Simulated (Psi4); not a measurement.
# B2PLYP/def2-SVPD (density fitting, core potential, density fitting for correlation, sweep point 2) run of I2 (iodine)

Aim: the energy change on altering one bond length of I2 (iodine) at B2PLYP/def2-SVPD (density fitting, core potential, density fitting for correlation, sweep point 2), from 2 runs. 

Program for the calculation: Psi4 1.11.

## (1) Starting point

I2 has 2 atoms, charge 0, and is taken as a singlet. As SMILES, `II`. The coordinates come from a PBE0-D4/def2-TZVP relaxation.

Bond lengths: I1–I2 2.656 Å.

## (2) The energy at B2PLYP/def2-SVPD (density fitting, core potential, density fitting for correlation, sweep point 2)

Input file input.in:

```
memory 1600 MB

molecule geom {
  0 1
  I      0.000000     0.000000     0.004660
  I      0.000000     0.000000     2.660350
  units angstrom
  symmetry c1
}

set puream true
set scf_type df
set dft_radial_points 99
set dft_spherical_points 590
set num_frozen_docc 8

E = energy('b2plyp/def2-SVPD')
```

Started as:

```bash
$ psi4 input.in input.out -n 1
```

input.out:

```text
[...]
    !!!  WARNING: ECP capability is in beta. Please check occupations closely.  !!!
[...]
  Running in c1 symmetry.
[...]
  Nuclear repulsion =  124.538540518189222
[...]
  Multiplicity = 1
[...]
  Nalpha       = 25
  Nbeta        = 25
[...]
    Number of basis functions: 70
[...]
   @DF-RKS iter   1:  -594.35592824071477   -3.79938e+00   1.19281e-02 DIIS/ADIIS
[...]
   @DF-RKS iter   7:  -594.77164753981003   -8.79834e-09   1.13787e-07 DIIS
[...]
    Orbital Energies [Eh]
    ---------------------
    Doubly Occupied:
       1A     -7.248657     2A     -7.248635     3A     -5.208265
       4A     -5.208052     5A     -5.189287     6A     -5.189287
       7A     -5.189264     8A     -5.189264     9A     -2.112185
      10A     -2.106939    11A     -2.104016    12A     -2.104016
      13A     -2.102413    14A     -2.102413    15A     -2.086161
      16A     -2.086160    17A     -2.086031    18A     -2.086031
      19A     -0.850886    20A     -0.745174    21A     -0.423580
      22A     -0.374249    23A     -0.374249    24A     -0.303516
      25A     -0.303516
[...]
  @DF-RKS Final Energy:  -594.77164753981003
   => Energetics <=
    Nuclear Repulsion Energy =            124.5385405181892224
    One-Electron Energy =               -1283.5306286379563971
    Two-Electron Energy =                 585.5895953885927838
    DFT Exchange-Correlation Energy =     -21.3691548086355851
    Empirical Dispersion Energy =           0.0000000000000000
    VV10 Nonlocal Energy =                  0.0000000000000000
    Total Energy =                       -594.7716475398100329
[...]
 Multipole Moments:
 ------------------------------------------------------------------------------------
     Multipole            Electronic (a.u.)      Nuclear  (a.u.)        Total (a.u.)
 ------------------------------------------------------------------------------------
 L = 1.  Multiply by 2.5417464519 to convert [e a0] to [Debye]
 Dipole X            :          0.0000000            0.0000000            0.0000000
 Dipole Y            :         -0.0000000            0.0000000           -0.0000000
 Dipole Z            :         -0.0000000            0.0000000           -0.0000000
 Magnitude           :                                                    0.0000000
[...]
```

It took 4.2 s on 1 thread of Intel Xeon Platinum 8375C at 2.90GHz (Ice Lake), shared host; peak memory 0.41 GiB.

## (3) The distorted shape, same level

Input file job.dat:

```
memory 1600 MB

molecule {
  I      0.000000     0.000000    -1.323150
  I      0.000000     0.000000     2.660350
  symmetry c1
}

set {
  puream               true
  scf_type             df
  dft_radial_points    99
  dft_spherical_points 590
  num_frozen_docc      8
}

energy("b2plyp/def2-SVPD")
```

Started as:

```bash
$ psi4 job.dat job.out -n 1
```

job.out:

```text
[...]
    !!!  WARNING: ECP capability is in beta. Please check occupations closely.  !!!
[...]
  Running in c1 symmetry.
[...]
  Nuclear repulsion =   83.026423162733778
[...]
  Multiplicity = 1
[...]
  Nalpha       = 25
  Nbeta        = 25
[...]
    Number of basis functions: 70
[...]
   @DF-RKS iter   1:  -594.28923365334845   -4.46373e+00   1.18484e-02 DIIS/ADIIS
[...]
   @DF-RKS iter   9:  -594.68892000225571   -1.21167e-09   3.95779e-08 DIIS
[...]
    Orbital Energies [Eh]
    ---------------------
    Doubly Occupied:
       1A     -7.256190     2A     -7.256187     3A     -5.216152
       4A     -5.216151     5A     -5.196231     6A     -5.196231
       7A     -5.196231     8A     -5.196231     9A     -2.116328
      10A     -2.116158    11A     -2.110348    12A     -2.110348
      13A     -2.110291    14A     -2.110291    15A     -2.092392
      16A     -2.092391    17A     -2.092390    18A     -2.092389
      19A     -0.788830    20A     -0.778860    21A     -0.341533
      22A     -0.341533    23A     -0.337387    24A     -0.332905
      25A     -0.332905
[...]
  @DF-RKS Final Energy:  -594.68892000225571
   => Energetics <=
    Nuclear Repulsion Energy =             83.0264231627337779
    One-Electron Energy =               -1200.3693530275861576
    Two-Electron Energy =                 543.9651549759021236
    DFT Exchange-Correlation Energy =     -21.3111451133055922
    Empirical Dispersion Energy =           0.0000000000000000
    VV10 Nonlocal Energy =                  0.0000000000000000
    Total Energy =                       -594.6889200022557134
[...]
 Multipole Moments:
 ------------------------------------------------------------------------------------
     Multipole            Electronic (a.u.)      Nuclear  (a.u.)        Total (a.u.)
 ------------------------------------------------------------------------------------
 L = 1.  Multiply by 2.5417464519 to convert [e a0] to [Debye]
 Dipole X            :         -0.0000000            0.0000000           -0.0000000
 Dipole Y            :          0.0000000            0.0000000            0.0000000
 Dipole Z            :          0.0000098            0.0000000            0.0000098
 Magnitude           :                                                    0.0000098
[...]
```

It took 4.2 s on 1 thread of Intel Xeon Platinum 8375C at 2.90GHz (Ice Lake), shared host; peak memory 0.39 GiB.

## (4) What came out

At B2PLYP/def2-SVPD (density fitting, core potential, density fitting for correlation, sweep point 2), 8 core orbitals frozen:

```
                                                         quantity          value
                                        first shape: total energy  -594.85399 Eh
                   first shape: HOMO energy (SCF part's orbitals)       -8.26 eV
                   first shape: LUMO energy (SCF part's orbitals)       -2.63 eV
                 first shape: HOMO–LUMO gap (SCF part's orbitals)        5.63 eV
                                    distorted shape: total energy  -594.78495 Eh
               distorted shape: HOMO energy (SCF part's orbitals)       -9.06 eV
               distorted shape: LUMO energy (SCF part's orbitals)       -5.83 eV
             distorted shape: HOMO–LUMO gap (SCF part's orbitals)        3.23 eV
energy change with the I1–I2 bond stretched from 2.656 to 3.984 Å       1.879 eV
```

What this shows: With the I1–I2 bond stretched from 2.656 to 3.984 Å the energy rises by 1.88 eV (181 kJ/mol). The first shape isn't relaxed at this level, so the change isn't measured from a minimum. A restricted reference can't describe the breaking bond well at this length.
